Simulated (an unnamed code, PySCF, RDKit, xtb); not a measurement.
# CH2FLiS2: a search for the lowest isomer, part 2 of 2

Only the formula CH2FLiS2 is given. Aim: find the structure of lowest free energy at 298.15 K, then its properties.

xtb, the unnamed code and PySCF; isolated molecules. The steps go on from the part before.

## 11. c567a at CCSD(T)/def2-TZVP

Input file input.yaml:

```yaml
crystal:
  periodic: [false, false, false]
  atoms:
    - {symbol: C, position_ang: [-1.153515, -1.092280, -0.306294]}
    - {symbol: F, position_ang: [0.903741, 0.667311, 0.323073]}
    - {symbol: Li, position_ang: [0.669302, -0.237988, 1.623377]}
    - {symbol: S, position_ang: [-1.163340, -1.857118, 1.163942]}
    - {symbol: S, position_ang: [-2.155922, -1.406253, -1.670268]}
    - {symbol: H, position_ang: [-0.419520, -0.273446, -0.453084]}
    - {symbol: H, position_ang: [-2.885406, -2.416596, -1.141081]}
basis:
  gaussian:
    orbitals: def2-TZVP
magnetization:
  spin_polarized: false
correlation:
  method: ccsd_t
  frozen_orbitals: {S: 5, H: 0, F: 1, C: 1, Li: 0}
```

Command:

```console
$ dft run input.yaml --threads 2 --pin off --max-ram 4350MiB --events-out events.jsonl --progress --plain --runs-dir runs
```

Output, shortened:

```text
Warning: RAYON_NUM_THREADS=2 ignored (pool sized by the plan → 2); use --threads N
Functional definition: HF
  name "HF"
[...]
1098 factors; integrals over basis functions are off by at most 1.2e-3 eV
[...]
mean field -25609.07399670 eV, -941.1161109249 hartree, gradient 2.2e-6 eV, S^2 0.000000; 0 other end points of the search recorded, 0 dependent functions left out
12 core orbitals not correlated: weight in the atoms' cores, before any rotation towards them, 1.000 or more for the frozen orbitals, at most 0.000 for the correlated occupied ones
reference -25609.07399670 eV, -941.1161109249 hartree; 14, 14 occupied and 136, 136 virtual orbitals, 1098 factors
second order -21.83658446 eV of doubles, -0.00000000 eV of singles
cycle   1  -22.15474567 eV  change   -3.2e-1 eV  update   1.3e-1
[...]
cycle  12  -22.87288849 eV  change   -1.9e-6 eV  update   1.4e-5
perturbative correction -0.99834005 eV, -0.0366883201 hartree
Total energy: -25632.94522524 eV, -941.9933623933 hartree
```

Run time: 42 s. Hardware: 2 threads of Arm Neoverse V1, shared host; peak memory 1.3 GiB.

## 12. The ranking

Energies in kcal/mol from c515b; G adds the thermal terms to the CCSD(T)/def2-TZVP energy.

| label | SMILES | spin | B3LYP/6-31G* | HF/def2-TZVP | MP2/def2-TZVP | CCSD(T)/def2-TZVP | G | share at equilibrium | T1 |
| --- | --- | --- | --- | --- | --- | --- | --- | --- | --- |
| c515b | [H]1[F][Li][S][CH][S]1 ‡ | singlet | 0.0 | 0.0 | 0.0 | 0.0 | 0.0 | 100.0 % | 0.018 |
| c567a | [F][Li][S][CH][SH] ‡ | singlet | 12.8 | 5.4 | 12.4 | 10.9 | 11.5 | < 0.1 % | 0.018 |
| c984a | [CH2]1[F][Li]2[S][S]12 ‡ | singlet | 15.9 | 6.1 | 16.9 | 14.1 | 17.2 | < 0.1 % | 0.014 |

‡ marks the bonded skeleton alone, with all bonds drawn single: no Lewis structure was assigned that passes a check against the bond lengths.

Lowest found: c515b, `[H]1[F][Li][S][CH][S]1` ‡, a singlet of point group Cs. Bond lengths: F2–Li3 1.704 Å, C1–S4 1.692 Å, Li3–S4 2.346 Å, C1–S5 1.691 Å, C1–H6 1.092 Å. Angles: F2–Li3–S4 120.5°, C1–S4–Li3 98.0°, S4–C1–S5 132.6°, S4–C1–H6 114.3°, S5–C1–H6 113.1°. A long bond or contact: S5–H7 1.704 Å.

```xyz
7

C    -1.0863    0.2030   -1.7329
F    -0.2172   -0.3111    1.5678
Li   -0.5512    1.2913    1.0947
S    -1.1538    1.7782   -1.1194
S    -0.7106   -1.2862   -1.0243
H    -1.3319    0.1226   -2.7938
H    -0.3912   -0.7934    0.5753
```

‡ marks the bonded skeleton alone, with all bonds drawn single: no Lewis structure was assigned that passes a check against the bond lengths.

## 13. Density, orbitals and dipole (PBE0/def2-TZVPD)

Input file input.yaml:

```yaml
crystal:
  periodic: [false, false, false]
  atoms:
    - {symbol: C, position_ang: [-1.086251, 0.203027, -1.732912]}
    - {symbol: F, position_ang: [-0.217164, -0.311140, 1.567791]}
    - {symbol: Li, position_ang: [-0.551248, 1.291281, 1.094709]}
    - {symbol: S, position_ang: [-1.153816, 1.778206, -1.119445]}
    - {symbol: S, position_ang: [-0.710580, -1.286189, -1.024299]}
    - {symbol: H, position_ang: [-1.331932, 0.122650, -2.793822]}
    - {symbol: H, position_ang: [-0.391155, -0.793444, 0.575315]}
basis:
  gaussian: {orbitals: def2-TZVPD}
magnetization: {spin_polarized: false, initial_magnetization: 0}
hamiltonian: {xc: {name: PBE0}}
output: {forces: true, orbitals: {seedname: orbitals}}
```

Command:

```console
$ dft run input.yaml --threads 2 --pin off --max-ram 4350MiB --events-out events.jsonl --progress --plain --runs-dir runs
```

Output, shortened:

```text
Warning: RAYON_NUM_THREADS=2 ignored (pool sized by the plan → 2); use --threads N
Functional definition: PBE0
  name "PBE0"
[...]
1268 factors; their error is unknown
[...]
mean field -25654.56587114 eV, -942.7879064749 hartree, gradient 2.3e-5 eV, S^2 0.000000; 0 other end points of the search recorded, 0 dependent functions left out
[...]
reference -25654.56592323 eV, -942.7879083895 hartree; 26, 26 occupied and 178, 178 virtual orbitals, 1268 factors
[...]
Atom 2 at    -0.551248     1.291281     1.094709 Å, force    -0.066968     0.227793    -0.147624 eV/Å
Atom 3 at    -1.153816     1.778206    -1.119445 Å, force     0.066087    -0.732401    -0.142012 eV/Å
Atom 4 at    -0.710580    -1.286189    -1.024299 Å, force    -0.111381     0.700182    -0.063375 eV/Å
Atom 5 at    -1.331932     0.122650    -2.793822 Å, force     0.013266     0.005177     0.057717 eV/Å
Atom 6 at    -0.391155    -0.793444     0.575315 Å, force     0.002915     0.082502     0.058679 eV/Å
Dipole moment:     0.038545     0.472647     0.426952 e Å
```

It took 7.2 s on 2 threads of Arm Neoverse V1, shared host.

## 14. Frequencies after a tight-binding relaxation (GFN2-xTB)

Input file start.xyz:

```xyz
7
c515b
C     -1.086251     0.203027    -1.732912
F     -0.217164    -0.311140     1.567791
Li    -0.551248     1.291281     1.094709
S     -1.153816     1.778206    -1.119445
S     -0.710580    -1.286189    -1.024299
H     -1.331932     0.122650    -2.793822
H     -0.391155    -0.793444     0.575315
```

Command:

```console
$ xtb start.xyz --gfn 2 --ohess tight
```

Output, shortened:

```text
[...]
         ::                     SUMMARY                     ::
         :::::::::::::::::::::::::::::::::::::::::::::::::::::
         :: total energy             -14.722392284777 Eh    ::
         :: gradient norm              0.000147445812 Eh/a0 ::
         :: HOMO-LUMO gap              1.797428586299 eV    ::
         ::.................................................::
         :: SCC energy               -14.805745588508 Eh    ::
         :: -> isotropic ES            0.077515484182 Eh    ::
         :: -> anisotropic ES         -0.000855670182 Eh    ::
         :: -> anisotropic XC          0.003197815688 Eh    ::
         :: -> dispersion             -0.004664968489 Eh    ::
         :: repulsion energy           0.083353303731 Eh    ::
         :: add. restraining           0.000000000000 Eh    ::
         :: total charge               0.000000000000 e     ::
         :::::::::::::::::::::::::::::::::::::::::::::::::::::
[...]
          | TOTAL ENERGY              -14.722392284778 Eh   |
          | TOTAL ENTHALPY            -14.686055126774 Eh   |
          | TOTAL FREE ENERGY         -14.725810651488 Eh   |
          | GRADIENT NORM               0.000147464250 Eh/α |
[...]
```

## 15. Electronic excitations (TD-CAM-B3LYP/def2-SVPD)

An in-house driver calls PySCF's response routines at TD-CAM-B3LYP/def2-SVPD; it has no typed input.

Output:

```text
coarse grid: 7736 points
cycle   1  E = -942.5881197799  dE =  2.106e-01  |g| = 6.240e-01  |ddm| = 2.883e+00
cycle   2  E = -942.5071693305  dE =  8.095e-02  |g| = 9.308e-01  |ddm| = 1.269e+00
cycle   3  E = -942.6743981675  dE = -1.672e-01  |g| = 3.951e-02  |ddm| = 7.030e-01
cycle   4  E = -942.6747736876  dE = -3.755e-04  |g| = 2.395e-02  |ddm| = 9.175e-02
cycle   5  E = -942.6749351813  dE = -1.615e-04  |g| = 8.535e-03  |ddm| = 3.897e-02
cycle   6  E = -942.6749538596  dE = -1.868e-05  |g| = 1.768e-03  |ddm| = 1.104e-02
cycle   7  E = -942.6749547208  dE = -8.612e-07  |g| = 6.821e-04  |ddm| = 3.827e-03
final grid: 67896 points
cycle   8  E = -942.7617833115  dE = -1.716e-04  |g| = 4.927e-03  |ddm| = 5.562e-02
cycle   9  E = -942.7617839418  dE = -6.303e-07  |g| = 5.071e-03  |ddm| = 1.027e-02
cycle  10  E = -942.7617892823  dE = -5.340e-06  |g| = 6.415e-04  |ddm| = 5.259e-03
cycle  11  E = -942.7617893684  dE = -8.610e-08  |g| = 2.785e-04  |ddm| = 8.746e-04
cycle  12  E = -942.7617893880  dE = -1.959e-08  |g| = 1.103e-04  |ddm| = 4.212e-04
cycle  13  E = -942.7617893918  dE = -3.809e-09  |g| = 1.942e-05  |ddm| = 1.550e-04
cycle  14  E = -942.7617893920  dE = -1.951e-10  |g| = 1.076e-05  |ddm| = 5.998e-05
converged SCF energy = -942.7617893920

Static polarisability (au): isotropic 71.642, principal 48.361 68.016 98.548

Singlet excitations
state   eV       nm        f      main configurations
  1   3.5528    349.0   0.00037   H-1->L 0.98
  2   4.0078    309.4   0.00009   H-2->L 0.98
  3   4.3125    287.5   0.24404   H->L 0.96
  4   5.5375    223.9   0.00838   H->L+1 0.93
  5   5.6980    217.6   0.03155   H-1->L+1 0.87
  6   6.1395    201.9   0.00006   H->L+2 0.62, H->L+5 0.30
  7   6.5101    190.4   0.05082   H-2->L+1 0.49, H-1->L+2 0.28, H-1->L+5 0.10
  8   6.5937    188.0   0.02952   H-2->L+1 0.40, H-1->L+2 0.36, H-1->L+5 0.14

Triplet excitations (Tamm-Dancoff, eV): 2.5751 3.2515 3.7134
```

The roots found:

| excited state | energy (eV) | strength |
| --- | --- | --- |
| 1 | 3.553 | 0.0004 |
| 2 | 4.008 | 0.0001 |
| 3 | 4.312 | 0.2440 |
| 4 | 5.537 | 0.0084 |
| 5 | 5.698 | 0.0316 |
| 6 | 6.139 | 0.0001 |
| 7 | 6.510 | 0.0508 |
| 8 | 6.594 | 0.0295 |

## 16. NMR shieldings (GIAO PBE0/pcSseg-1)

An in-house driver calls PySCF's response routines at GIAO PBE0/pcSseg-1; it has no typed input.

Output:

```text
coarse grid: 7736 points
cycle   1  E = -942.5526631019  dE =  2.452e-01  |g| = 6.040e-01  |ddm| = 2.388e+00
cycle   2  E = -942.4405971453  dE =  1.121e-01  |g| = 1.007e+00  |ddm| = 1.059e+00
cycle   3  E = -942.6177119883  dE = -1.771e-01  |g| = 9.369e-02  |ddm| = 7.351e-01
cycle   4  E = -942.6197239307  dE = -2.012e-03  |g| = 4.881e-02  |ddm| = 1.578e-01
cycle   5  E = -942.6203996501  dE = -6.757e-04  |g| = 1.325e-02  |ddm| = 6.383e-02
cycle   6  E = -942.6204402852  dE = -4.064e-05  |g| = 1.034e-03  |ddm| = 1.471e-02
cycle   7  E = -942.6204404146  dE = -1.294e-07  |g| = 2.201e-04  |ddm| = 1.089e-03
final grid: 67896 points
cycle   8  E = -942.6520980551  dE = -1.774e-04  |g| = 1.062e-02  |ddm| = 3.020e-02
cycle   9  E = -942.6520560714  dE =  4.198e-05  |g| = 1.690e-02  |ddm| = 2.158e-02
cycle  10  E = -942.6521207348  dE = -6.466e-05  |g| = 1.971e-03  |ddm| = 1.469e-02
cycle  11  E = -942.6521217038  dE = -9.691e-07  |g| = 7.350e-04  |ddm| = 2.357e-03
cycle  12  E = -942.6521218012  dE = -9.740e-08  |g| = 1.770e-04  |ddm| = 5.339e-04
cycle  13  E = -942.6521218064  dE = -5.198e-09  |g| = 2.092e-05  |ddm| = 1.562e-04
cycle  14  E = -942.6521218065  dE = -9.572e-11  |g| = 5.253e-06  |ddm| = 2.713e-05
converged SCF energy = -942.6521218065

GIAO shielding tensors (ppm)
atom      isotropic    diamagn.    paramagn.     s11        s22        s33       span
  0 C      -81.602     255.678    -337.281   -255.158   -134.542    144.892    400.049
  1 F      315.690     471.688    -155.997    236.348    289.849    420.874    184.526
  2 Li      89.330      99.175      -9.845     80.980     87.629     99.380     18.399
  3 S       64.907    1056.872    -991.966   -270.076   -109.194    573.991    844.067
  4 S       66.676    1057.085    -990.409   -359.721     52.228    507.522    867.243
  5 H       20.223      27.140      -6.917     16.227     18.016     26.426     10.199
  6 H       13.251      17.135      -3.884     -1.705      3.252     38.206     39.911
```

Isotropic shieldings (absolute, not shifts):

| atoms | shielding (ppm) |
| --- | --- |
| C1 | -81.6 |
| F2 | 315.7 |
| Li3 | 89.3 |
| S4 | 64.9 |
| S5 | 66.7 |
| H6 | 20.22 |
| H7 | 13.25 |

## 17. The cation at the same geometry (PBE0/def2-TZVPD)

Input file input.yaml:

```yaml
basis:
  gaussian:
    orbitals: def2-TZVPD
crystal:
  periodic: [false, false, false]
  atoms:
    - symbol: C
      position_ang: [-1.086251, 0.203027, -1.732912]
    - symbol: F
      position_ang: [-0.217164, -0.311140, 1.567791]
    - symbol: Li
      position_ang: [-0.551248, 1.291281, 1.094709]
    - symbol: S
      position_ang: [-1.153816, 1.778206, -1.119445]
    - symbol: S
      position_ang: [-0.710580, -1.286189, -1.024299]
    - symbol: H
      position_ang: [-1.331932, 0.122650, -2.793822]
    - symbol: H
      position_ang: [-0.391155, -0.793444, 0.575315]
total_charge: 1
magnetization:
  spin_polarized: true
  initial_magnetization: 1
hamiltonian:
  xc: {name: PBE0}
```

Command:

```console
$ dft run input.yaml --threads 2 --pin off --max-ram 4350MiB --events-out events.jsonl --progress --plain --runs-dir runs
```

Output, shortened:

```text
Warning: RAYON_NUM_THREADS=2 ignored (pool sized by the plan → 2); use --threads N
[... 2 set-up lines as earlier in the session ...]
[...]
1268 factors; their error is unknown
[...]
mean field -25645.59859178 eV, -942.4583650369 hartree, gradient 1.5e-5 eV, S^2 0.819702; 4 other end points of the search recorded, 0 dependent functions left out
reference -25645.59863459 eV, -942.4583666100 hartree; 26, 25 occupied and 178, 179 virtual orbitals, 1268 factors
Total energy: -25645.59863459 eV, -942.4583666100 hartree
```

Run time: 27 s. Hardware: 2 threads of Arm Neoverse V1, shared host; peak memory 0.94 GiB.

Difference from the parent: 8.97 eV.

## 18. The anion at the same geometry (PBE0/def2-TZVPD)

Edit input.yaml of step 17 so:

```diff
@@ -1,4 +1 @@
-basis:
-  gaussian:
-    orbitals: def2-TZVPD
 crystal:
@@ -20,3 +17,6 @@
       position_ang: [-0.391155, -0.793444, 0.575315]
-total_charge: 1
+basis:
+  gaussian:
+    orbitals: def2-TZVPD
+total_charge: -1
 magnetization:
@@ -25,2 +25,4 @@
 hamiltonian:
-  xc: {name: PBE0}
+  xc: pbe0
+scf:
+  lower_state_search: off
```

Command:

```console
$ dft run input.yaml --threads 2 --pin off --max-ram 4350MiB --events-out events.jsonl --progress --plain --runs-dir runs
```

Output, shortened:

```text
Warning: RAYON_NUM_THREADS=2 ignored (pool sized by the plan → 2); use --threads N
[... 2 set-up lines as earlier in the session ...]
[...]
1268 factors; their error is unknown
[...]
mean field -25655.00955117 eV, -942.8042114156 hartree, gradient 9.7e-6 eV, S^2 0.757906; 0 other end points of the search recorded, 0 dependent functions left out
reference -25655.00959781 eV, -942.8042131293 hartree; 27, 26 occupied and 177, 178 virtual orbitals, 1268 factors
Total energy: -25655.00959781 eV, -942.8042131293 hartree
Checks for a lower state left out: stability, starts, cluster_reference, orbital_swaps, neighbouring_geometries, increment
```

Wall time 7.8 s (2 threads of Arm Neoverse V1, shared host); peak memory 0.61 GiB.

Parent less the species with the added electron: 0.44 eV.

## 19. The triplet at the same geometry (PBE0/def2-TZVPD)

Edit input.yaml of step 18 so:

```diff
@@ -1 +1,4 @@
+basis:
+  gaussian:
+    orbitals: def2-TZVPD
 crystal:
@@ -17,12 +20,6 @@
       position_ang: [-0.391155, -0.793444, 0.575315]
-basis:
-  gaussian:
-    orbitals: def2-TZVPD
-total_charge: -1
 magnetization:
   spin_polarized: true
-  initial_magnetization: 1
+  initial_magnetization: 2
 hamiltonian:
-  xc: pbe0
-scf:
-  lower_state_search: off
+  xc: {name: PBE0}
```

Command:

```console
$ dft run input.yaml --threads 2 --pin off --max-ram 4350MiB --events-out events.jsonl --progress --plain --runs-dir runs
```

Output, shortened:

```text
Warning: RAYON_NUM_THREADS=2 ignored (pool sized by the plan → 2); use --threads N
[... 2 set-up lines as earlier in the session ...]
[...]
1268 factors; their error is unknown
[...]
mean field -25652.02534597 eV, -942.6945438970 hartree, gradient 2.4e-5 eV, S^2 2.011559; 4 other end points of the search recorded, 0 dependent functions left out
reference -25652.02540115 eV, -942.6945459249 hartree; 27, 25 occupied and 177, 179 virtual orbitals, 1268 factors
Total energy: -25652.02540115 eV, -942.6945459249 hartree
```

Run time: 17 s. Hardware: 2 threads of Arm Neoverse V1, shared host; peak memory 0.69 GiB.

It lies 2.54 eV above the singlet.

## 20. Stability of the closed-shell solution (PBE0/def2-SVP)

Input file run.py:

```python
from pyscf import gto, dft

mol = gto.Mole()
mol.atom = [
    ('C', (-1.086251, 0.203027, -1.732912)),
    ('F', (-0.217164, -0.311140, 1.567791)),
    ('Li', (-0.551248, 1.291281, 1.094709)),
    ('S', (-1.153816, 1.778206, -1.119445)),
    ('S', (-0.710580, -1.286189, -1.024299)),
    ('H', (-1.331932, 0.122650, -2.793822)),
    ('H', (-0.391155, -0.793444, 0.575315)),
]
mol.max_memory = 3100
mol.spin = 0
mol.verbose = 3
mol.basis = 'def2-svp'
mol.build()

mf = dft.RKS(mol, xc='pbe0')
mf = mf.density_fit(auxbasis='def2-universal-jkfit')
mf.max_cycle = 100
mf.grids.level = 3
mf.kernel()
if not mf.converged:
    mf = mf.newton().run(mf.mo_coeff, mf.mo_occ)

e_tot = mf.e_tot
print('E = %.10f Eh' % e_tot)
mo_i, mo_e, stable_i, stable_e = mf.stability(internal=True, external=True, return_status=True)
print('stable: internal', stable_i, 'external', stable_e)
```

Command:

```console
$ OMP_NUM_THREADS=2 python run.py
```

Output:

```text
converged SCF energy = -942.340223236752
E = -942.3402232368 Eh
<class 'pyscf.df.df_jk.DFRKS'> wavefunction is stable in the internal stability analysis
<class 'pyscf.df.df_jk.DFRKS'> wavefunction is stable in the real -> complex stability analysis
<class 'pyscf.df.df_jk.DFRKS'> wavefunction is stable in the RHF/RKS -> UHF/UKS stability analysis
stable: internal True external True
```

## 21. Results

The summary covers parts 1 to 2.

| quantity | value |
| --- | --- |
| lowest structure found | [H]1[F][Li][S][CH][S]1 ‡, singlet, Cs |
| next finalist | [F][Li][S][CH][SH] ‡, singlet, 11.5 kcal/mol higher in G |
| share at equilibrium, among the finalists | 100.0 % |
| funnel | 144 starts, 76 minima at GFN2-xTB, 18 screening runs, 1 rescued, 5 relaxed, 3 ranked |
| harmonic wavenumbers, lowest and highest (B3LYP/6-31G*) | 117 and 3137 cm⁻¹ |
| rotational constants, same geometry | 0.1215, 0.09193, 0.05233 cm⁻¹ |
| dipole moment (PBE0/def2-TZVPD) | 3.06 D |
| HOMO energy (PBE0/def2-TZVPD) | -7.01 eV |
| LUMO energy (PBE0/def2-TZVPD) | -2.18 eV |
| HOMO–LUMO gap (PBE0/def2-TZVPD) | 4.83 eV |
| lowest excitation (TD-CAM-B3LYP/def2-SVPD) | 3.55 eV (f = 0.000) |
| strongest of the states computed, same level | 4.31 eV (f = 0.244) |
| lowest triplet excitation, same level, Tamm-Dancoff | 2.58 eV |
| vertical ionisation energy | 8.97 eV |
| vertical electron affinity | 0.44 eV |
| vertical triplet less singlet | +2.54 eV |

The lowest structure found is `[H]1[F][Li][S][CH][S]1` ‡. Among the finalists first place is clear (11.5 kcal/mol); structures outside the list aren't covered. B3LYP/6-31G*, HF/def2-TZVP and MP2/def2-TZVP already put its bonding pattern lowest among the structures in one piece. One minimum inside the window was never screened. The search is not exhaustive (a finite list of starts, one conformer a finalist), so a lower isomer can't be ruled out. Patterns outside the rules of the enumeration were met only by chance. Bonds to the alkali or alkaline-earth atom are largely ionic, and its place along soft bends is ill-defined. The lowest isomer need not be the one that is made and kept in a bottle, which depends on barriers.

‡ marks the bonded skeleton alone, with all bonds drawn single: no Lewis structure was assigned that passes a check against the bond lengths.
